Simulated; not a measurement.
# InSiH₃BrN: geometry optimisation

The task: find the minimum of InSiH₃BrN nearest to the start.

The runs use an electronic-structure code; RKS PBE0-D4/def2-SVPD.

## (1) The starting structure


Atoms are counted from 1 here; the program's logs count them from 0.

Bond lengths: Br1–Si2 2.287 Å, Si2–N3 1.719 Å, Si2–H5 1.501 Å, Si2–H7 1.506 Å, N3–In4 2.177 Å, N3–H6 1.026 Å. Angles: Br1–Si2–N3 114.4°, Br1–Si2–H5 103.7°, Br1–Si2–H7 105.3°, N3–Si2–H5 115.8°, N3–Si2–H7 106.6°, H5–Si2–H7 110.7°, Si2–N3–In4 121.5°, Si2–N3–H6 117.6°, In4–N3–H6 120.6°.

Geometry (Å):

```
Br   -2.2320   -1.1871   -0.4596
Si   -0.2650   -0.0358   -0.6513
N     0.4113    0.4691    0.8456
In    2.0952   -0.5792    1.7426
H    -0.5881    1.0604   -1.6250
H    -0.0692    1.2177    1.3565
H     0.7090   -1.0131   -1.2544
```

## (2) Relaxation

The input, input.yaml:

```yaml
crystal:
  periodic: [false, false, false]
  atoms:
    - { symbol: Br, position_ang: [-2.231975, -1.187126, -0.459574] }
    - { symbol: Si, position_ang: [-0.264987, -0.03585, -0.651347] }
    - { symbol: "N", position_ang: [0.411301, 0.469121, 0.845649] }
    - { symbol: In, position_ang: [2.095226, -0.579181, 1.742594] }
    - { symbol: H, position_ang: [-0.588061, 1.060429, -1.625041] }
    - { symbol: H, position_ang: [-0.069209, 1.217659, 1.356483] }
    - { symbol: H, position_ang: [0.709005, -1.013053, -1.254363] }
basis:
  gaussian: { orbitals: def2-SVPD }
hamiltonian:
  xc: pbe0
  dispersion: d4
output:
  forces: true
relax:
  f_tol: 0.003
  max_steps: 120
```

Started as:

```
dft run input.yaml --threads 1 --pin off --max-ram 2560MiB --backend cpu --events-out ev --progress --plain --runs-dir out
```

Output:

```text
Warning: RAYON_NUM_THREADS=1 ignored (pool sized by the plan → 1); use --threads N
The last accepted step is kept in <dir> (removed where the run ends without a failure and the disk answers)
Engine: dft, x86_64-unknown-linux-gnu
Functional definition: PBE0
  parameter a = 0.25
  parameter kappa = 0.804
  parameter beta = 0.06672455060314922
  exchange = (1 - a)*pbe_x(kappa = kappa, mu = beta*pi^2/3) + a*exact_x
  correlation = pbe_c(beta = beta)
1574 factors; integrals over basis functions are off by at most 3.0e-4 eV
mean field evaluation 1: about -84606.8171 eV, gradient 5.8e1 eV
mean field evaluation 2: about -84559.7676 eV, gradient 1.3e2 eV
mean field evaluation 4: about -84614.0666 eV, gradient 7.5e0 eV
mean field evaluation 8: about -84614.2371 eV, gradient 3.2e-1 eV
mean field evaluation 16: about -84614.2374 eV, gradient 7.0e-5 eV
mean field -84614.23735305 eV, -3109.5158691347 hartree, gradient 7.0e-5 eV, S^2 0.000000; 0 other end points of the search recorded, 0 dependent functions left out
the calculation of the forces begins
reference -84614.23739364 eV, -3109.5158706263 hartree; 40, 40 occupied and 101, 101 virtual orbitals, 1574 factors
relax step   1: F+E_penalty+E_count = -84614.43776480 eV  Δ(F+E_penalty+E_count) = +0.000e0 eV  max|allowed force component| = 2.958e-1 eV/Å  Δτ_max = 0.0000 Å  (26 SCF iters, accepted)
these checks for a lower state are left out or cut short: starts, cluster_reference, orbital_swaps, neighbouring_geometries, increment
1574 factors; integrals over basis functions are off by at most 3.0e-4 eV
mean field -84614.24892216 eV, -3109.5162942916 hartree, gradient 2.3e-5 eV, S^2 0.000000; 0 other end points of the search recorded, 0 dependent functions left out
the calculation of the forces begins
reference -84614.24896268 eV, -3109.5162957805 hartree; 40, 40 occupied and 101, 101 virtual orbitals, 1574 factors
relax step   2: F+E_penalty+E_count = -84614.45071025 eV  Δ(F+E_penalty+E_count) = -1.295e-2 eV  max|allowed force component| = 1.466e-1 eV/Å  Δτ_max = 0.0268 Å  (29 SCF iters, accepted)
these checks for a lower state are left out or cut short: starts, cluster_reference, orbital_swaps, neighbouring_geometries, increment
1574 factors; integrals over basis functions are off by at most 3.0e-4 eV
mean field -84614.24999194 eV, -3109.5163336051 hartree, gradient 2.3e-5 eV, S^2 0.000000; 0 other end points of the search recorded, 0 dependent functions left out
the calculation of the forces begins
reference -84614.25003244 eV, -3109.5163350936 hartree; 40, 40 occupied and 101, 101 virtual orbitals, 1574 factors
relax step   3: F+E_penalty+E_count = -84614.45185155 eV  Δ(F+E_penalty+E_count) = -1.141e-3 eV  max|allowed force component| = 4.793e-2 eV/Å  Δτ_max = 0.0097 Å  (29 SCF iters, accepted)
these checks for a lower state are left out or cut short: starts, cluster_reference, orbital_swaps, neighbouring_geometries, increment
1574 factors; integrals over basis functions are off by at most 3.0e-4 eV
mean field evaluation 32: about -84614.2401 eV, gradient 3.2e-1 eV
mean field -84614.25019195 eV, -3109.5163409556 hartree, gradient 1.2e-5 eV, S^2 0.000000; 0 other end points of the search recorded, 0 dependent functions left out
the calculation of the forces begins
reference -84614.25023246 eV, -3109.5163424441 hartree; 40, 40 occupied and 101, 101 virtual orbitals, 1574 factors
relax step   4: F+E_penalty+E_count = -84614.45199929 eV  Δ(F+E_penalty+E_count) = -1.477e-4 eV  max|allowed force component| = 1.433e-2 eV/Å  Δτ_max = 0.0046 Å  (24 SCF iters, accepted)
these checks for a lower state are left out or cut short: starts, cluster_reference, orbital_swaps, neighbouring_geometries, increment
1574 factors; integrals over basis functions are off by at most 3.0e-4 eV
mean field -84614.25028303 eV, -3109.5163443026 hartree, gradient 1.2e-5 eV, S^2 0.000000; 0 other end points of the search recorded, 0 dependent functions left out
the calculation of the forces begins
reference -84614.25032354 eV, -3109.5163457914 hartree; 40, 40 occupied and 101, 101 virtual orbitals, 1574 factors
relax step   5: F+E_penalty+E_count = -84614.45204644 eV  Δ(F+E_penalty+E_count) = -4.715e-5 eV  max|allowed force component| = 1.116e-2 eV/Å  Δτ_max = 0.0057 Å  (24 SCF iters, accepted)
these checks for a lower state are left out or cut short: starts, cluster_reference, orbital_swaps, neighbouring_geometries, increment
1574 factors; integrals over basis functions are off by at most 3.0e-4 eV
mean field -84614.25063575 eV, -3109.5163572646 hartree, gradient 2.3e-5 eV, S^2 0.000000; 0 other end points of the search recorded, 0 dependent functions left out
the calculation of the forces begins
reference -84614.25067629 eV, -3109.5163587548 hartree; 40, 40 occupied and 101, 101 virtual orbitals, 1574 factors
relax step   6: F+E_penalty+E_count = -84614.45207176 eV  Δ(F+E_penalty+E_count) = -2.532e-5 eV  max|allowed force component| = 2.151e-2 eV/Å  Δτ_max = 0.0149 Å  (28 SCF iters, accepted)
these checks for a lower state are left out or cut short: starts, cluster_reference, orbital_swaps, neighbouring_geometries, increment
1574 factors; integrals over basis functions are off by at most 3.0e-4 eV
mean field -84614.25056725 eV, -3109.5163547476 hartree, gradient 9.7e-6 eV, S^2 0.000000; 0 other end points of the search recorded, 0 dependent functions left out
the calculation of the forces begins
reference -84614.25060779 eV, -3109.5163562374 hartree; 40, 40 occupied and 101, 101 virtual orbitals, 1574 factors
relax step   7: F+E_penalty+E_count = -84614.45211076 eV  Δ(F+E_penalty+E_count) = -3.900e-5 eV  max|allowed force component| = 4.327e-3 eV/Å  Δτ_max = 0.0037 Å  (23 SCF iters, accepted)
these checks for a lower state are left out or cut short: starts, cluster_reference, orbital_swaps, neighbouring_geometries, increment
1574 factors; integrals over basis functions are off by at most 3.0e-4 eV
mean field -84614.25057610 eV, -3109.5163550727 hartree, gradient 8.8e-5 eV, S^2 0.000000; 0 other end points of the search recorded, 0 dependent functions left out
the calculation of the forces begins
reference -84614.25061664 eV, -3109.5163565625 hartree; 40, 40 occupied and 101, 101 virtual orbitals, 1574 factors
relax step   8: F+E_penalty+E_count = -84614.45211650 eV  Δ(F+E_penalty+E_count) = -5.741e-6 eV  max|allowed force component| = 1.947e-3 eV/Å  Δτ_max = 0.0021 Å  (20 SCF iters, accepted)
1574 factors; integrals over basis functions are off by at most 3.0e-4 eV
mean field evaluation 64: about -84561.5571 eV, gradient 1.3e2 eV
mean field -84614.25057610 eV, -3109.5163550727 hartree, gradient 8.8e-5 eV, S^2 0.000000; 1 other end points of the search recorded, 0 dependent functions left out
the calculation of the forces begins
reference -84614.25061664 eV, -3109.5163565625 hartree; 40, 40 occupied and 101, 101 virtual orbitals, 1574 factors
Total energy: -84614.45215704 eV, -3109.5237630357 hartree
Atom 0 at    -2.212083    -1.173579    -0.451970 Å, force     0.000268     0.000052     0.000351 eV/Å
Atom 1 at    -0.259945    -0.037182    -0.650285 Å, force    -0.000098     0.000213    -0.001947 eV/Å
Atom 2 at     0.414418     0.453677     0.835624 Å, force    -0.000264     0.000443     0.000278 eV/Å
Atom 3 at     2.075970    -0.556186     1.755443 Å, force     0.001103    -0.000837     0.000612 eV/Å
Atom 4 at    -0.586699     1.058747    -1.606147 Å, force     0.000113    -0.000443     0.000428 eV/Å
Atom 5 at    -0.062280     1.196926     1.339849 Å, force    -0.000760     0.000510     0.000201 eV/Å
Atom 6 at     0.691919    -1.010404    -1.268113 Å, force    -0.000362     0.000062     0.000077 eV/Å
Dipole moment:     0.669119     0.208321     0.444377 e Å
```

Wall time 58 s (1 thread of Intel Xeon 6975P-C (Granite Rapids), shared host); peak memory 0.43 GiB.

The steps of the relaxation:

```csv
step,energy from step 1 (eV),largest force component (eV/Å)
1,0.0000,0.2958
2,-0.0129,0.1466
3,-0.0141,0.0479
4,-0.0142,0.0143
5,-0.0143,0.0112
6,-0.0143,0.0215
7,-0.0143,0.0043
8,-0.0144,0.0019
```

Bond lengths before and after, largest changes first:

```csv
bond,before (Å),after (Å),change (Å)
N3–In4,2.177,2.151,-0.026
Br1–Si2,2.287,2.268,-0.020
Si2–N3,1.719,1.704,-0.015
Si2–H5,1.501,1.490,-0.011
Si2–H7,1.506,1.495,-0.011
N3–H6,1.026,1.017,-0.009
```

## (3) Outcome

| quantity | value |
| --- | --- |
| energy gained | 0.0144 eV |
| root mean square move | 0.023 Å |
| dipole moment | 3.99 D |

**Reading.** Bond lengths: Br1–Si2 2.268 Å, Si2–N3 1.704 Å, Si2–H5 1.490 Å, Si2–H7 1.495 Å, N3–In4 2.151 Å, N3–H6 1.017 Å. Angles: Br1–Si2–N3 114.1°, Br1–Si2–H5 103.6°, Br1–Si2–H7 105.0°, N3–Si2–H5 115.7°, N3–Si2–H7 107.2°, H5–Si2–H7 110.7°, Si2–N3–In4 122.9°, Si2–N3–H6 117.2°, In4–N3–H6 119.6°. No frequencies were computed here.
